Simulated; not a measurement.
# LiW6S: a trial structure relaxed, part 2 of 3

Where does this trial cell of LiW6S go when cell and atoms are let free?

DFT PBE, scalar-relativistic, plane waves, PAW. Earlier steps stand in the parts before.

### 3 Rough relaxation on the coarse mesh

input.yaml reads:

```yaml
crystal:
  lattice:
    - [4.36495208, 0.0, 0.0]
    - [0.0, 4.36495208, 0.0]
    - [0.0, 0.0, 4.36495208]
  atoms:
    - { symbol: Li, position: [0.5, 0.5, 0.5] }
    - { symbol: W, position: [0.0, 0.5, 0.5] }
    - { symbol: W, position: [0.5, 0.0, 0.5] }
    - { symbol: W, position: [0.5, 0.5, 0.0] }
    - { symbol: W, position: [0.5, 0.0, 0.0] }
    - { symbol: W, position: [0.0, 0.5, 0.0] }
    - { symbol: W, position: [0.0, 0.0, 0.5] }
    - { symbol: S, position: [0.0, 0.0, 0.0] }
basis:
  ecutwfc: 420
kpoints:
  mp_grid: { grid: [4, 4, 4] }
hamiltonian:
  xc: pbe
scf:
  occupations: { method: gaussian, width: 0.1 }
  lower_state_search: "off"
output:
  forces: true
  stress: true
  eigenvalues: true
relax:
  adjacent_minimum: "off"
  f_tol: 0.04
  max_steps: 70
  cell: { stress_tol: 0.4 }
```

Command:

```
$ dft run input.yaml --threads 1 --pin off --max-ram 2048MiB --backend cpu --events-out ev --progress --plain --runs-dir out
```

The program printed:

```text
Warning: RAYON_NUM_THREADS=1 ignored (pool sized by the plan → 1); use --threads N
Engine: dft, aarch64-unknown-linux-gnu
Pseudopotentials: kind: paw
Pseudopotential: Li, paw, valence charge 3, recommended cutoff 420 eV (normal), Li.paw
Pseudopotential: W, paw, valence charge 14, recommended cutoff 420 eV (normal), W.paw
Pseudopotential: S, paw, valence charge 6, recommended cutoff 420 eV (normal), S.paw
Functional definition: PBE
  parameter kappa = 0.804
  parameter beta = 0.06672455060314922
  exchange = pbe_x(kappa = kappa, mu = beta*pi^2/3)
  correlation = pbe_c(beta = beta)
Crystal: 8 atoms, lattice volume = 83.165 Å³
Basis set: ecut = 420 eV, 1647 PW (Γ), exchange–correlation on 60×60×60 points (8 copies of the dense FFT grid, shifted against one another)
Bands: 56, of which v1, the nominal top of the filled ones, is band 47 counted from 1 (46 counted from 0)
Symmetry: 48 space group operations
Space group: Pm-3m (ITA 221), of the structure as read, at distance tolerance 4.4e-5 Å
k-points: 10 of 64
Non-local potential: Li, projectors of the file, l = 0: 3, l = 1: 2, l = 2: 1
Non-local potential: W, projectors of the file, l = 0: 3, l = 1: 2, l = 2: 2, l = 3: 1
Non-local potential: S, projectors of the file, l = 0: 2, l = 1: 2, l = 2: 2
PAW form: soft (Blöchl's): semilocal exchange-correlation on the pseudo side does not see the compensation charge
PAW one-centre angular grid: Li, 110 points (default); XC on 64 Gauss nodes
PAW one-centre angular grid: W, 590 points (default); XC on 64 Gauss nodes
PAW one-centre angular grid: S, 110 points (default); XC on 64 Gauss nodes
Initial density: superposition of atomic densities (neutral atoms: chi_scale 0, normalization atom), corrected by the library's trained network
Initial wavefunctions: pseudopotential atomic-orbital guess
Functional: x = pbe(κ = 0.804, μ = 0.2195149727645171), c = pbe(β = 0.06672455060314922)
SCF iter   1: F=—  HF=-63377.190557 eV  |F-HF|=—  |Δ(HF+E_count)|=         —  Δρ=2.77e-2  dr2=1.04e0  ethr=1.77e-3  ⟨swp⟩=5.8  Hψ=2251  notcnv=0
preconditioner: auto → Kerker (q_TF=auto, 2.780 Å⁻¹)  [metal: Δε(μ)=0.041 eV  Ē_g=7.762 eV  σ=0.100 eV  W_gap=0.23  n_scr=26 (ndim 8)  ℏωp=26.7 eV  f_vac=0.000  D(μ)=10.96/eV (n_scr^D=170)]
SCF iter   2: F=—  HF=-63376.997904 eV  |F-HF|=—  |Δ(HF+E_count)|=   1.93e-1  Δρ=1.43e-2  dr2=2.50e-1  ethr=1.12e-3  ⟨swp⟩=1.9  Hψ=692  notcnv=0  defer=12
SCF iter   3: F=—  HF=-63376.935571 eV  |F-HF|=—  |Δ(HF+E_count)|=   6.23e-2  Δρ=3.37e-3  dr2=1.76e-2  ethr=2.68e-4  ⟨swp⟩=2.0  Hψ=817  notcnv=0  defer=14
SCF iter   4: F=—  HF=-63376.932150 eV  |F-HF|=—  |Δ(HF+E_count)|=   3.42e-3  Δρ=1.33e-3  dr2=2.71e-3  ethr=1.89e-5  ⟨swp⟩=2.0  Hψ=733  notcnv=0  defer=14
SCF iter   5: F=—  HF=-63376.931599 eV  |F-HF|=—  |Δ(HF+E_count)|=   5.51e-4  Δρ=2.58e-4  dr2=1.27e-4  ethr=2.91e-6  ⟨swp⟩=2.0  Hψ=749  notcnv=0  defer=14
SCF iter   6: F=—  HF=-63376.931575 eV  |F-HF|=—  |Δ(HF+E_count)|=   2.35e-5  Δρ=6.48e-5  dr2=1.02e-5  ethr=1.37e-7  ⟨swp⟩=2.0  Hψ=751  notcnv=0  defer=14
SCF iter   7: F=—  HF=-63376.931580 eV  |F-HF|=—  |Δ(HF+E_count)|=   4.84e-6  Δρ=2.11e-5  dr2=1.04e-6  ethr=1.10e-8  ⟨swp⟩=2.0  Hψ=765  notcnv=0  defer=16
SCF iter   8: F=-63376.931580 eV  HF=-63376.931580 eV  |F-HF|=4.61e-8  |Δ(HF+E_count)|=   2.10e-7  Δρ=4.92e-6  dr2=5.22e-8  ethr=1.08e-10  ⟨swp⟩=8.0  Hψ=2329  notcnv=0
SCF 1 converged in 8 iterations: F = -63376.931580 eV  dr2 = 5.22e-8
relax step   1: F+E_penalty+E_count = -63376.93157995 eV  Δ(F+E_penalty+E_count) = +0.000e0 eV  max|allowed force component| = 3.961e-29 eV/Å  Δτ_max = 0.0000 Å  P = +242.237 GPa  Ω = 83.165 Å³  (8 SCF iters, dr2 threshold 1.00e-7 eV, accepted)
Crystal: 8 atoms, lattice volume = 95.930 Å³
Basis set: ecut = 420 eV, 1863 PW (Γ), exchange–correlation on 60×60×60 points (8 copies of the dense FFT grid, shifted against one another)
Initial density: handed on by an earlier stage of this run
Initial wavefunctions: those handed on with the density
iter 1 solved again at ethr=9.22e-5 eV; its pass at ethr=3.10e-3 eV (dr2=8.57e-2 eV) is discarded
SCF iter   1: F=—  HF=-63391.431277 eV  |F-HF|=—  |Δ(HF+E_count)|=         —  Δρ=1.14e-2  dr2=8.52e-2  ethr=9.22e-5  ⟨swp⟩=1.2  Hψ=2850  notcnv=0
preconditioner: auto → Kerker (q_TF=auto, 2.714 Å⁻¹)  [metal: Δε(μ)=0.039 eV  Ē_g=6.750 eV  σ=0.100 eV  W_gap=0.21  n_scr=26 (ndim 8)  ℏωp=24.9 eV  f_vac=0.000  D(μ)=10.54/eV (n_scr^D=146)]
SCF iter   2: F=—  HF=-63391.424118 eV  |F-HF|=—  |Δ(HF+E_count)|=   7.16e-3  Δρ=6.61e-3  dr2=3.11e-2  ethr=9.17e-5  ⟨swp⟩=1.0  Hψ=560  notcnv=0
SCF iter   3: F=—  HF=-63391.417765 eV  |F-HF|=—  |Δ(HF+E_count)|=   6.35e-3  Δρ=9.12e-4  dr2=9.30e-4  ethr=3.35e-5  ⟨swp⟩=2.0  Hψ=767  notcnv=0
SCF iter   4: F=—  HF=-63391.417640 eV  |F-HF|=—  |Δ(HF+E_count)|=   1.25e-4  Δρ=1.49e-4  dr2=1.65e-5  ethr=1.00e-6  ⟨swp⟩=2.0  Hψ=930  notcnv=0
SCF iter   5: F=—  HF=-63391.417930 eV  |F-HF|=—  |Δ(HF+E_count)|=   2.90e-4  Δρ=3.19e-5  dr2=1.48e-6  ethr=1.77e-8  ⟨swp⟩=2.0  Hψ=961  notcnv=0
SCF iter   6: F=-63391.417930 eV  HF=-63391.417930 eV  |F-HF|=7.94e-8  |Δ(HF+E_count)|=   2.31e-7  Δρ=6.95e-6  dr2=1.05e-7  ethr=8.60e-10  ⟨swp⟩=5.8  Hψ=2065  notcnv=0
SCF 2 converged in 6 iterations: F = -63391.417930 eV  dr2 = 1.05e-7
relax step   2: F+E_penalty+E_count = -63391.41793002 eV  Δ(F+E_penalty+E_count) = -1.449e1 eV  max|allowed force component| = 1.556e-29 eV/Å  Δτ_max = 0.0000 Å  P = +132.212 GPa  Ω = 95.930 Å³  energy of the carried Pulay correction = -1.016e-2 eV  (6 SCF iters, dr2 threshold 8.00e-7 eV, accepted)
Crystal: 8 atoms, lattice volume = 109.939 Å³
Basis set: ecut = 420 eV, 2109 PW (Γ), exchange–correlation on 60×60×60 points (8 copies of the dense FFT grid, shifted against one another)
iter 1 solved again at ethr=5.80e-4 eV; its pass at ethr=3.10e-3 eV (dr2=5.40e-1 eV) is discarded
SCF iter   1: F=—  HF=-63399.668032 eV  |F-HF|=—  |Δ(HF+E_count)|=         —  Δρ=1.57e-2  dr2=5.38e-1  ethr=5.80e-4  ⟨swp⟩=1.0  Hψ=2955  notcnv=0
preconditioner: auto → Kerker (q_TF=auto, 2.653 Å⁻¹)  [metal: Δε(μ)=0.084 eV  Ē_g=5.967 eV  σ=0.100 eV  W_gap=0.45  n_scr=32 (ndim 8)  ℏωp=23.2 eV  f_vac=0.000  D(μ)=10.07/eV (n_scr^D=122)]
SCF iter   2: F=—  HF=-63399.616924 eV  |F-HF|=—  |Δ(HF+E_count)|=   5.11e-2  Δρ=8.58e-3  dr2=1.80e-1  ethr=5.79e-4  ⟨swp⟩=1.0  Hψ=560  notcnv=0
SCF iter   3: F=—  HF=-63399.585838 eV  |F-HF|=—  |Δ(HF+E_count)|=   3.11e-2  Δρ=1.49e-3  dr2=3.93e-3  ethr=1.93e-4  ⟨swp⟩=2.0  Hψ=696  notcnv=0
SCF iter   4: F=—  HF=-63399.584821 eV  |F-HF|=—  |Δ(HF+E_count)|=   1.02e-3  Δρ=2.88e-4  dr2=1.00e-4  ethr=4.23e-6  ⟨swp⟩=2.0  Hψ=822  notcnv=0
SCF iter   5: F=—  HF=-63399.585662 eV  |F-HF|=—  |Δ(HF+E_count)|=   8.41e-4  Δρ=9.65e-5  dr2=1.36e-5  ethr=1.08e-7  ⟨swp⟩=2.0  Hψ=960  notcnv=0
SCF iter   6: F=—  HF=-63399.585659 eV  |F-HF|=—  |Δ(HF+E_count)|=   3.47e-6  Δρ=2.05e-5  dr2=8.00e-7  ethr=8.60e-10  ⟨swp⟩=6.0  Hψ=2790  notcnv=0
SCF iter   7: F=-63399.585658 eV  HF=-63399.585658 eV  |F-HF|=1.15e-8  |Δ(HF+E_count)|=   1.91e-7  Δρ=5.44e-6  dr2=3.47e-8  ethr=8.60e-10  ⟨swp⟩=4.4  Hψ=1790  notcnv=0
SCF 3 converged in 7 iterations: F = -63399.585658 eV  dr2 = 3.47e-8
relax step   3: F+E_penalty+E_count = -63399.58565837 eV  Δ(F+E_penalty+E_count) = -8.168e0 eV  max|allowed force component| = 2.140e-29 eV/Å  Δτ_max = 0.0000 Å  P = +61.834 GPa  Ω = 109.939 Å³  energy of the carried Pulay correction = -1.978e-2 eV  (7 SCF iters, dr2 threshold 8.00e-7 eV, accepted)
[... 11 lines left out ...]
relax step   4: F+E_penalty+E_count = -63403.33702390 eV  Δ(F+E_penalty+E_count) = -3.751e0 eV  max|allowed force component| = 3.063e-29 eV/Å  Δτ_max = 0.0000 Å  P = +19.223 GPa  Ω = 125.660 Å³  energy of the carried Pulay correction = -2.907e-2 eV  (6 SCF iters, dr2 threshold 8.00e-7 eV, accepted)
[... 12 lines left out ...]
relax step   5: F+E_penalty+E_count = -63403.85895757 eV  Δ(F+E_penalty+E_count) = -5.219e-1 eV  max|allowed force component| = 2.240e-29 eV/Å  Δτ_max = 0.0000 Å  P = -6.342 GPa  Ω = 140.760 Å³  energy of the carried Pulay correction = -3.681e-2 eV  (7 SCF iters, dr2 threshold 8.00e-7 eV, accepted)
[... 12 lines left out ...]
relax step   6: F+E_penalty+E_count = -63403.94779580 eV  Δ(F+E_penalty+E_count) = -8.884e-2 eV  max|allowed force component| = 2.496e-29 eV/Å  Δτ_max = 0.0000 Å  P = -0.388 GPa  Ω = 136.686 Å³  energy of the carried Pulay correction = -3.482e-2 eV  (6 SCF iters, dr2 threshold 8.00e-7 eV, accepted)
[... 11 lines left out ...]
relax step   7: F+E_penalty+E_count = -63404.18836757 eV  Δ(F+E_penalty+E_count) = -2.406e-1 eV  max|allowed force component| = 1.929e-29 eV/Å  Δτ_max = 0.0000 Å  P = +2.560 GPa  Ω = 136.686 Å³  stress off target by 2.56e0 GPa  SCF on the basis re-selected at this cell (its energy is not comparable with the rows above)  (6 SCF iters)
[... 12 lines left out ...]
relax step   8: F+E_penalty+E_count = -63404.20306994 eV  Δ(F+E_penalty+E_count) = -1.470e-2 eV  max|allowed force component| = 1.466e-29 eV/Å  Δτ_max = 0.0000 Å  P = +0.379 GPa  Ω = 138.358 Å³  energy of the carried Pulay correction = -5.131e-4 eV  (6 SCF iters, dr2 threshold 8.00e-7 eV, accepted)
iter 1 solved again at ethr=1.20e-8 eV; its pass at ethr=3.10e-3 eV (dr2=1.11e-5 eV) is discarded
SCF iter   1: F=—  HF=-63404.203753 eV  |F-HF|=—  |Δ(HF+E_count)|=         —  Δρ=5.96e-5  dr2=3.31e-7  ethr=1.20e-8  ⟨swp⟩=4.4  Hψ=3820  notcnv=0
preconditioner: auto → Kerker (q_TF=auto, 2.554 Å⁻¹)  [metal: Δε(μ)=0.031 eV  Ē_g=4.761 eV  σ=0.100 eV  W_gap=0.17  n_scr=32 (ndim 8)  ℏωp=20.7 eV  f_vac=0.000  D(μ)=15.41/eV (n_scr^D=202)]
SCF iter   2: F=—  HF=-63404.203664 eV  |F-HF|=—  |Δ(HF+E_count)|=   8.92e-5  Δρ=3.06e-5  dr2=8.58e-8  ethr=3.56e-10  ⟨swp⟩=2.0  Hψ=972  notcnv=0
iter 3 did not close the SCF: its close was put off for the readings that it lacked (scf_convergence_deferred on its scf_iter line)
SCF iter   3: F=-63404.203667 eV  HF=-63404.203667 eV  |F-HF|=3.22e-8  |Δ(HF+E_count)|=   2.94e-6  Δρ=3.86e-6  dr2=3.77e-9  ethr=9.23e-11  ⟨swp⟩=2.4  Hψ=1030  notcnv=0
iter 4 did not close the SCF: its close was put off for the readings that it lacked (scf_convergence_deferred on its scf_iter line)
SCF iter   4: F=-63404.203667 eV  HF=-63404.203667 eV  |F-HF|=2.04e-10  |Δ(HF+E_count)|=   3.36e-8  Δρ=6.70e-7  dr2=5.63e-10  ethr=4.06e-12  ⟨swp⟩=1.9  Hψ=981  notcnv=0
iter 5 did not close the SCF: its close was put off for the readings that it lacked (scf_convergence_deferred on its scf_iter line)
SCF iter   5: F=-63404.203667 eV  HF=-63404.203667 eV  |F-HF|=1.46e-11  |Δ(HF+E_count)|=  4.37e-11  Δρ=8.67e-8  dr2=1.83e-11  ethr=1.00e-12  ⟨swp⟩=1.3  Hψ=565  notcnv=0
SCF iter   6: F=-63404.203667 eV  HF=-63404.203667 eV  |F-HF|=2.18e-11  |Δ(HF+E_count)|=  7.28e-12  Δρ=4.31e-8  dr2=4.16e-12  ethr=1.00e-12  ⟨swp⟩=1.4  Hψ=1223  notcnv=0
SCF 9 converged in 6 iterations: F = -63404.203667 eV  dr2 = 4.16e-12
relax step   9: F+E_penalty+E_count = -63404.20366688 eV  Δ(F+E_penalty+E_count) = -5.969e-4 eV  max|allowed force component| = 9.203e-30 eV/Å  Δτ_max = 0.0000 Å  P = +0.377 GPa  Ω = 138.358 Å³  stress off target by 3.77e-1 GPa  SCF on the basis re-selected at this cell (its energy is not comparable with the rows above)  (6 SCF iters)
basis re-selected at this cell: Δ(F+E_penalty+E_count) = -5.969e-4 eV, ΔP = -0.002 GPa vs the last step (what re-selecting the basis moved, of the pressure what is left beyond the Pulay correction that the steps carried, after the strain that the cell walked since its last selection, with what the two solves' SCF thresholds leave and, on support functions, any second-order correction that the steps lacked; it is no measure of the basis error at this ecutwfc). This SCF's stress stands 3.77e-1 GPa from its target on what of the cell is left free (relax.cell.stress_tol is 4.00e-1 GPa) and its largest allowed force component is 9.20e-30 eV/Å (relax.f_tol is 4.00e-2 eV/Å): within both
SCF converged after 6 iterations
Free energy (F): -63404.203667 eV
Harris-Foulkes:  -63404.203667 eV  (|F-HF|=2.18e-11)
Internal energy: -63404.126598 eV  (E = F + TS)
E sigma→0 (E₀):  -63404.165132 eV
Entropy (-TS):   -0.077069 eV (-9.634 meV/atom)
Fermi energy:    16.265034 eV
--- Per-component energies (eV) ---
  E_band       = -971.884820
  E_kinetic    = 2819.496686
  E_local      = -5341.146045  (includes V_loc(G=0)·N_el)
  E_nonlocal   = 12.643541
  E_hartree    = 1914.136360
  E_xc         = -1699.684355
  E_vxc        = -1521.591365  (∫ρ·V_xc dr)
  E_paw        = -51998.728960  (= ΣΔE_a)
  E_vpaw       = -769.559958  (= ΣTr[D̂ρ^β])
  E_aug_tail   = -0.000354  (compensation charges beyond the density's cutoff)
  E_ewald      = -9110.843471
  E_smearing   = -0.077069  (= −TS)
  E_closure    = -0.000000  (closes the sum)
  Σ components = -63404.203667   (vs F -63404.203667, Δ=0.00e0)
--- Forces (eV/Å), atoms counted from 1 ---
  atom   1  Li     0.00000000     0.00000000    -0.00000000
  atom   2  W     -0.00000000     0.00000000    -0.00000000
  atom   3  W      0.00000000    -0.00000000    -0.00000000
  atom   4  W      0.00000000     0.00000000     0.00000000
  atom   5  W     -0.00000000     0.00000000    -0.00000000
  atom   6  W      0.00000000    -0.00000000     0.00000000
  atom   7  W     -0.00000000     0.00000000     0.00000000
  atom   8  S     -0.00000000    -0.00000000    -0.00000000
  max |Σ_I F_I| component: 1.50e-29 eV/Å
--- Stress (GPa, compression-positive) ---
        0.376816       0.000000       0.000000
        0.000000       0.376816      -0.000000
        0.000000      -0.000000       0.376816
  P = ⅓ Tr σ = 0.3768 GPa (3.768 kbar)
--- Band table (eV; the first three rows and the last of 10) ---
  k-point 0: bands = ["-57.6922", "-57.6681", "-57.6681", "-57.2132", "-57.2132", "-57.1942", "-28.6607", "-22.4194", "-22.4194", "-22.4194", "-22.3601", "-22.3601", "-22.3601", "-22.1460", "-22.1460", "-22.1460", "-21.5941", "-21.5941", "-21.5941", "-20.8944", "-20.8944", "-20.8944", "-20.8902", "-20.8902", "-20.8902", "1.4607", "9.5724", "11.6101", "11.6101", "11.6101", "11.8215", "11.8215", "11.8215", "11.8330", "11.8330", "12.6409", "12.6409", "13.0747", "13.4911", "13.4911", "13.4911", "14.0779", "16.2854", "16.2854", "17.2653", "17.2653", "17.2653", "17.5437", "17.5437", "17.5437", "18.1133", "18.1133", "18.4732", "18.4732", "18.4732", "18.7018"]
  k-point 1: bands = ["-57.6869", "-57.6702", "-57.6645", "-57.2171", "-57.2120", "-57.1989", "-28.6614", "-22.4065", "-22.4065", "-22.3627", "-22.3627", "-22.2745", "-22.1739", "-22.1522", "-22.1522", "-22.1115", "-21.5974", "-21.5974", "-21.5900", "-21.1096", "-21.1022", "-20.8949", "-20.8949", "-20.8919", "-20.8919", "1.5974", "9.5891", "10.7178", "11.1435", "11.1435", "11.9842", "12.0080", "12.3778", "12.5289", "12.5289", "12.6674", "13.2106", "13.2199", "13.5389", "14.0197", "14.0197", "14.2591", "15.8170", "16.2005", "16.2005", "16.2134", "17.3438", "17.4458", "17.4458", "17.6339", "18.0322", "18.3636", "18.4954", "18.8244", "18.8244", "19.6468"]
  k-point 2: bands = ["-57.6774", "-57.6764", "-57.6608", "-57.2211", "-57.2077", "-57.2067", "-28.6621", "-22.3861", "-22.3861", "-22.3726", "-22.3726", "-22.1979", "-22.1586", "-22.1586", "-21.8870", "-21.8318", "-21.6007", "-21.6007", "-21.5540", "-21.4805", "-21.4679", "-20.8948", "-20.8948", "-20.8943", "-20.8943", "1.7449", "9.1538", "10.9470", "10.9470", "10.9863", "11.5910", "12.3641", "12.6535", "12.6847", "12.7643", "13.0783", "13.0783", "13.9466", "14.2932", "15.0703", "15.0703", "15.5048", "15.5048", "15.8464", "16.0378", "16.0378", "16.0717", "16.1590", "16.1993", "16.7226", "17.7636", "17.7761", "17.9547", "18.2146", "19.5475", "19.5475"]
  k-point 9: bands = ["-57.6619", "-57.6619", "-57.6619", "-57.2222", "-57.2222", "-57.2222", "-28.6649", "-22.2389", "-22.1499", "-22.1499", "-21.8543", "-21.8543", "-21.8543", "-21.8176", "-21.8176", "-21.8176", "-21.6446", "-21.5828", "-21.5828", "-21.5029", "-21.5029", "-21.5029", "-21.4663", "-21.4663", "-21.4663", "2.3064", "9.3976", "9.3976", "9.3976", "12.5929", "12.5929", "12.5929", "13.2897", "14.6610", "14.6610", "14.6610", "14.7283", "15.4156", "15.4156", "15.4156", "15.7192", "15.7192", "15.7192", "15.8436", "15.8436", "15.8436", "16.3859", "16.3859", "16.4743", "16.4743", "17.2919", "17.2919", "17.2919", "17.6225", "17.6225", "17.6225"]
--- Relaxed structure (7 steps of the walk, 7 accepted, 2 SCFs on fresh bases) ---
  F+E_penalty+E_count = -63404.20366688 eV   max|allowed force component| = 9.203e-30 eV/Å   (the final SCF, on the basis selected at the relaxed cell)
  cell:  # Å, volume = 138.3576 Å³
    - [5.17210862146558, 3.210384784901744e-33, 2.311115933264683e-33]
    - [3.210384784901744e-33, 5.17210862146558, -2.5679065925163143e-34]
    - [1.79753461476142e-33, -2.5679065925163143e-34, 5.17210862146558]
  atoms:
    - { symbol: Li, position: [0.5, 0.5, 0.5] }
    - { symbol: W, position: [-1.3411285529358924e-36, 0.5, 0.5] }
    - { symbol: W, position: [0.5, 6.91210833830408e-37, 0.5] }
    - { symbol: W, position: [0.5, 0.5, -3.0161927296985525e-37] }
    - { symbol: W, position: [0.5, -2.1364698505080504e-37, -7.181411261005587e-38] }
    - { symbol: W, position: [-1.0395092800317872e-36, 0.5, -4.165218531482315e-37] }
    - { symbol: W, position: [1.25854232355481e-36, 1.050281396937382e-36, 0.5] }
    - { symbol: S, position: [1.2585423235373728e-36, 3.6086591587047e-37, 1.5799104774348272e-37] }
```

Wall time 32 s (1 thread of Arm Neoverse V2, shared host); peak memory 0.41 GiB.

The steps of the relaxation:

| step | energy from step 1 (eV/cell) | largest force component (eV/Å) | pressure (GPa) | volume (Å³) |
| --- | --- | --- | --- | --- |
| 1 | 0.0000 | 0.0000 | 242.24 | 83.16 |
| 2 | -14.4864 | 0.0000 | 132.21 | 95.93 |
| 3 | -22.6541 | 0.0000 | 61.83 | 109.94 |
| 4 | -26.4054 | 0.0000 | 19.22 | 125.66 |
| 5 | -26.9274 | 0.0000 | -6.34 | 140.76 |
| 6 | -27.0162 | 0.0000 | -0.39 | 136.69 |
| 7 | -27.2568 | 0.0000 | 2.56 | 136.69 |
| 8 | -27.2715 | 0.0000 | 0.38 | 138.36 |
| 9 | -27.2721 | 0.0000 | 0.38 | 138.36 |

Step 1 is the start. Steps 7, 9 each repeat the geometry before them on a plane-wave basis chosen anew, so the energy can jump there without any move.

|  | before | after | change |
| --- | --- | --- | --- |
| a (Å) | 4.365 | 5.172 | +18.5 % |
| b (Å) | 4.365 | 5.172 | +18.5 % |
| c (Å) | 4.365 | 5.172 | +18.5 % |
| volume (Å³/atom) | 10.40 | 17.29 | +66.4 % |
| shortest distance (Å) | 2.182 | 2.586 | +18.5 % |
| space group (0.01 Å) | Pm-3m | Pm-3m | same |

The run keeps the 48 symmetry operations of the start, so it could not have lowered the symmetry.

[end of part 2 of 3]
